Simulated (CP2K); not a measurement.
**GeH2S (SMILES [SH][GeH]): a chain of runs**

We compute a geometry optimisation (PM6), then vibrational wavenumbers of GeH2S. 

Program for the calculation: CP2K 2026.2.

6 further runs of the same task are left out: 1 that didn't finish, 5 set aside as unsound or not needed.

## 1. The structure to begin with

GeH2S has 4 atoms, charge 0, and is taken as a singlet. As SMILES, `[SH][GeH]`. Geometry: relaxed at PBE0-D4/def2-TZVP. The run starts from this shape.

Bond lengths: S1–Ge2 2.225 Å, S1–H3 1.342 Å, Ge2–H4 1.595 Å. Angles: S1–Ge2–H4 93.7°, Ge2–S1–H3 100.2°.

## 2. A geometry optimisation at PM6 (run 1)

The input, molecule.xyz:

```xyz
4

S     -0.443300    -1.201800     0.271700
Ge    -0.841700     0.737900    -0.743600
H      0.779200    -0.962100     0.771200
H      0.561200     1.365900    -0.319400
```

The input, job.inp:

```
&GLOBAL
    PROJECT_NAME job
    RUN_TYPE GEO_OPT
    PRINT_LEVEL LOW
&END GLOBAL
&FORCE_EVAL
    METHOD QS
    &DFT
        CHARGE 0
        MULTIPLICITY 1
        &QS
            METHOD PM6
            EPS_DEFAULT 1.0E-10
            &SE
                &COULOMB
                    CUTOFF [angstrom] 50
                    RC_RANGE [angstrom] 0
                &END COULOMB
                &EXCHANGE
                    CUTOFF [angstrom] 50
                    RC_RANGE [angstrom] 0
                &END EXCHANGE
            &END SE
        &END QS
        &POISSON
            PERIODIC NONE
            POISSON_SOLVER ANALYTIC
        &END POISSON
        &SCF
            SCF_GUESS ATOMIC
            EPS_SCF 1.0E-07
            MAX_SCF 150
            ADDED_MOS 2
            &DIAGONALIZATION
                ALGORITHM STANDARD
            &END DIAGONALIZATION
            &MIXING
                METHOD DIRECT_P_MIXING
                ALPHA 0.4
            &END MIXING
        &END SCF
        &PRINT
            &MOMENTS
                PERIODIC F
                REFERENCE COM
                MAX_MOMENT 1
            &END MOMENTS
            &MULLIKEN OFF
            &END MULLIKEN
            &HIRSHFELD OFF
            &END HIRSHFELD
        &END PRINT
    &END DFT
    &SUBSYS
        &CELL
            ABC [angstrom] 17.6 18.6 17.5
            PERIODIC NONE
        &END CELL
        &TOPOLOGY
            COORD_FILE_NAME molecule.xyz
            COORD_FILE_FORMAT XYZ
            &CENTER_COORDINATES
            &END CENTER_COORDINATES
        &END TOPOLOGY
    &END SUBSYS
&END FORCE_EVAL
&MOTION
    &GEO_OPT
        OPTIMIZER LBFGS
        MAX_ITER 100
        MAX_FORCE 1.0E-04
        RMS_FORCE 6.7E-05
    &END GEO_OPT
    &PRINT
        &TRAJECTORY
            &EACH
                GEO_OPT 1
            &END EACH
        &END TRAJECTORY
        &FORCES ON
            &EACH
                GEO_OPT 1
            &END EACH
        &END FORCES
        &RESTART OFF
        &END RESTART
        &RESTART_HISTORY OFF
        &END RESTART_HISTORY
    &END PRINT
&END MOTION
```

Started as:

```
$ OMP_NUM_THREADS=1 cp2k.psmp -i job.inp -o job.out
```

The program printed, cut to the lines that bear on the results:

```text
CP2K| version string:                                       CP2K version 2026.2
[...]
 GLOBAL| Method name                                                        CP2K
[...]
 GLOBAL| Run type                                                        GEO_OPT
[...]
                             - Atoms:                                          4
[...]
                             - Spherical basis functions:                     15
[...]
 Number of electrons:                                                         12
[...]
     1 P_Mix/Diag. 0.40E+00    0.0     0.84606373        -8.4420720198 -8.44E+00
[...]
  *** SCF run converged in    27 steps ***
[...]
 ENERGY| Total FORCE_EVAL ( QS ) energy [hartree]            -10.307094993235609
[...]
 OPT| Step number                                                              1
[...]
 OPT| Total energy [hartree]                                      -10.3083162116
[...]
 OPT| Step number                                                              7
[...]
 OPT| Total energy [hartree]                                      -10.3110284987
[...]
 OPT| Step number                                                              8
[...]
 OPT| Total energy [hartree]                                      -10.3110296649
[...]
 ***                    GEOMETRY OPTIMIZATION COMPLETED                      ***
[...]
    18 DIIS/Diag.  0.68E-07    0.0     0.00000006       -10.3110296649 -3.73E-14
  *** SCF run converged in    18 steps ***
  Core-core repulsion energy [eV]:                            256.82512373122336
  Core Hamiltonian energy [eV]:                              -420.63204852855836
  Two-electron integral energy [eV]:                         -233.54092274319677
  Electronic energy [eV]:                                    -537.40250990015682
  Total energy [eV]:                                         -280.57738616893340
  Atomic reference energy [eV]:                               282.18871057543629
  Heat of formation [kcal/mol]:                                37.15802649289027
[...]
 SE_DIPOLE| Moment [Debye]         -2.53289370      -1.32710270      -0.68416496
 SE_DIPOLE| Derivative [a.u.]       0.00000000       0.00000000       0.00000000
 ENERGY| Total FORCE_EVAL ( QS ) energy [hartree]            -10.311029664936767
[...]
```

Wall time 0.46 s (1 thread of Arm Neoverse V2, shared host).

Step by step:

| step | energy from the first frame kept (eV) | largest force (eV/Å) |
| --- | --- | --- |
| 1 | 0.0000 | 0.3547 |
| 2 | -0.0080 | 0.3402 |
| 3 | -0.0197 | 0.3293 |
| 4 | -0.0552 | 0.3265 |
| 5 | -0.0650 | 0.4848 |
| 6 | -0.0735 | 0.0934 |
| 7 | -0.0738 | 0.0340 |
| 8 | -0.0738 | 0.0027 |
| 9 | -0.0738 | 0.0027 |

After the run. Bond lengths: S1–Ge2 2.162 Å, S1–H3 1.349 Å, Ge2–H4 1.537 Å. Angles: S1–Ge2–H4 107.1°, Ge2–S1–H3 110.6°.

## 3. Vibrational wavenumbers at PM6 (run 2)

The input, job.py:

```python
import numpy as np
from ase import Atoms
from ase.calculators.cp2k import CP2K
from ase.vibrations import Vibrations
from ase.thermochemistry import IdealGasThermo

atoms = Atoms(['S', 'Ge', 'H', 'H'],
              positions=[(8.399829, 8.040715, 9.003327),
                         (8.062506, 9.943781, 8.033585),
                         (9.607191, 8.021629, 9.604772),
                         (9.310874, 10.805576, 8.283015)])
atoms.set_cell([17.5, 18.8, 17.6])
atoms.center()
cp2k_input = """
&FORCE_EVAL
  METHOD QS
  &DFT
    CHARGE 0
    MULTIPLICITY 1
    # Quickstep
    &QS
      METHOD PM6
      EPS_DEFAULT 1.0E-10
      &SE
        &COULOMB
          CUTOFF [angstrom] 50
          RC_RANGE [angstrom] 0
        &END COULOMB
        &EXCHANGE
          CUTOFF [angstrom] 50
          RC_RANGE [angstrom] 0
        &END EXCHANGE
      &END SE
    &END QS
    &POISSON
      PERIODIC NONE
      POISSON_SOLVER ANALYTIC
    &END POISSON
    # SCF settings
    &SCF
      SCF_GUESS ATOMIC
      EPS_SCF 1.0E-08
      MAX_SCF 150
      ADDED_MOS 2
      &DIAGONALIZATION
        ALGORITHM STANDARD
      &END DIAGONALIZATION
      &MIXING
        METHOD DIRECT_P_MIXING
        ALPHA 0.4
      &END MIXING
    &END SCF
    # extra output
    &PRINT
      &MOMENTS
        PERIODIC F
        REFERENCE COM
        MAX_MOMENT 1
      &END MOMENTS
      &MULLIKEN OFF
      &END MULLIKEN
      &HIRSHFELD OFF
      &END HIRSHFELD
    &END PRINT
  &END DFT
  # atoms, cell and kinds
  &SUBSYS
  &END SUBSYS
&END FORCE_EVAL
"""
calculator = CP2K(command="cp2k.psmp -s", label="mol", inp=cp2k_input, basis_set=None, basis_set_file=None, potential_file=None, pseudo_potential=None, xc=None, cutoff=None, max_scf=None, charge=None, uks=False,
            force_eval_method=None, print_level="LOW", poisson_solver=None, stress_tensor=False)
atoms.calc = calculator
energy = atoms.get_potential_energy()
print(f"energy {energy:.6f} eV")
vib = Vibrations(atoms, delta=0.01)
vib.run()
vib.summary()
modes = vib.get_energies()[-6:]
thermo = IdealGasThermo(vib_energies=modes, potentialenergy=energy, atoms=atoms, geometry="nonlinear", symmetrynumber=1, spin=0, ignore_imag_modes=True)
thermo.get_gibbs_energy(temperature=200, pressure=101325.0)
```

Started as:

```
$ OMP_NUM_THREADS=1 python job.py
```

The program printed:

```text
energy -280.577386 eV
---------------------
  #    meV     cm^-1
---------------------
  0    1.6i     13.0i
  1    0.2i      1.9i
  2    0.0i      0.0i
  3    0.0       0.0
  4    0.0       0.0
  5    0.7       5.5
  6   43.3     349.6
  7   56.3     454.4
  8   65.9     531.2
  9   84.2     679.2
 10  271.6    2190.3
 11  333.7    2691.8
---------------------
Zero-point energy: 0.428 eV
Enthalpy components at T = 200.00 K:
===============================
Enthalpy components at T = 200.00 K:
===============================
E_pot               -280.577 eV
E_ZPE                  0.428 eV
Cv_trans (0->T)        0.026 eV
Cv_rot (0->T)          0.026 eV
Cv_vib (0->T)          0.008 eV
-------------------------------
U                   -280.090 eV
===============================
(C_v -> C_p)           0.017 eV
-------------------------------
H                   -280.073 eV
===============================

Entropy components at T = 200.00 K and P = 101325.0 Pa:
=================================================
{"":15s}{"S":13s}     {"T*S:13s}
S_trans (1 bar)    0.0016458 eV/K        0.329 eV
S_rot              0.0009136 eV/K        0.183 eV
S_elec             0.0000000 eV/K        0.000 eV
S_vib              0.0000540 eV/K        0.011 eV
S (1 bar -> P)    -0.0000011 eV/K       -0.000 eV
-------------------------------------------------
S                  0.0026122 eV/K        0.522 eV
=================================================

Free energy components at T = 200.00 K and P = 101325.0 Pa:
=======================
    H       -280.073 eV
 -T*S         -0.522 eV
-----------------------
    G       -280.595 eV
=======================
```

mol.out, cut to the lines that bear on the results:

```text
CP2K| version string:                                       CP2K version 2026.2
[...]
 GLOBAL| Method name                                                        CP2K
[...]
 GLOBAL| Run type                                                   ENERGY_FORCE
[...]
 *** WARNING in qs_kind_types.F:2264 :: Information provided in the input ***
 *** file regarding BASIS for KIND <S> will be ignored!                   ***
 *** WARNING in qs_kind_types.F:2264 :: Information provided in the input ***
 *** file regarding BASIS for KIND <Ge> will be ignored!                  ***
 *** WARNING in qs_kind_types.F:2264 :: Information provided in the input ***
 *** file regarding BASIS for KIND <H> will be ignored!                   ***
[...]
                             - Atoms:                                          4
[...]
                             - Spherical basis functions:                     15
[...]
 Number of electrons:                                                         12
[...]
     1 P_Mix/Diag. 0.40E+00    0.0     0.83773302        -8.4152970258 -8.42E+00
[...]
  *** SCF run converged in    48 steps ***
[...]
 ENERGY| Total FORCE_EVAL ( QS ) energy [hartree]            -10.311029664993260
[...]
  *** SCF run converged in    40 steps ***
  Core-core repulsion energy [eV]:                            256.38116314209020
  Core Hamiltonian energy [eV]:                              -420.59438591227854
  Two-electron integral energy [eV]:                         -232.72722315708648
  Electronic energy [eV]:                                    -536.95799749082175
  Total energy [eV]:                                         -280.57683434873155
  Atomic reference energy [eV]:                               282.18871057543629
  Heat of formation [kcal/mol]:                                37.17075177005746
[...]
 SE_DIPOLE| Moment [Debye]         -2.51652000      -1.36893043      -0.66412164
 SE_DIPOLE| Derivative [a.u.]       0.00000000       0.00000000       0.00000000
 ENERGY| Total FORCE_EVAL ( QS ) energy [hartree]            -10.311009385916613
[...]
    39 DIIS/Diag.  0.14E-07    0.0     0.00000001       -10.3
```

It took 2 s on 1 thread of Arm Neoverse V2, shared host.

## 4. What came out

| quantity | value |
| --- | --- |
| run 1, PM6: total energy at the end | -10.31103 Eh |
| run 1, PM6: dipole moment | 2.94 D |
| run 1, PM6: heat of formation | 37.2 kcal/mol |
| run 2, PM6: lowest harmonic wavenumber | 350 cm⁻¹ |
| run 2, PM6: highest harmonic wavenumber | 2692 cm⁻¹ |
| run 2, PM6: zero-point energy | 41.3 kJ/mol |
| run 2, PM6: ideal-gas entropy at 200 K (symmetry number 1 as used) | 60.2 cal/(mol K) |

What this shows: The optimisation (run 1, PM6) took 8 steps. All 6 modes (run 2, PM6) are real, so the shape is a minimum at this level.
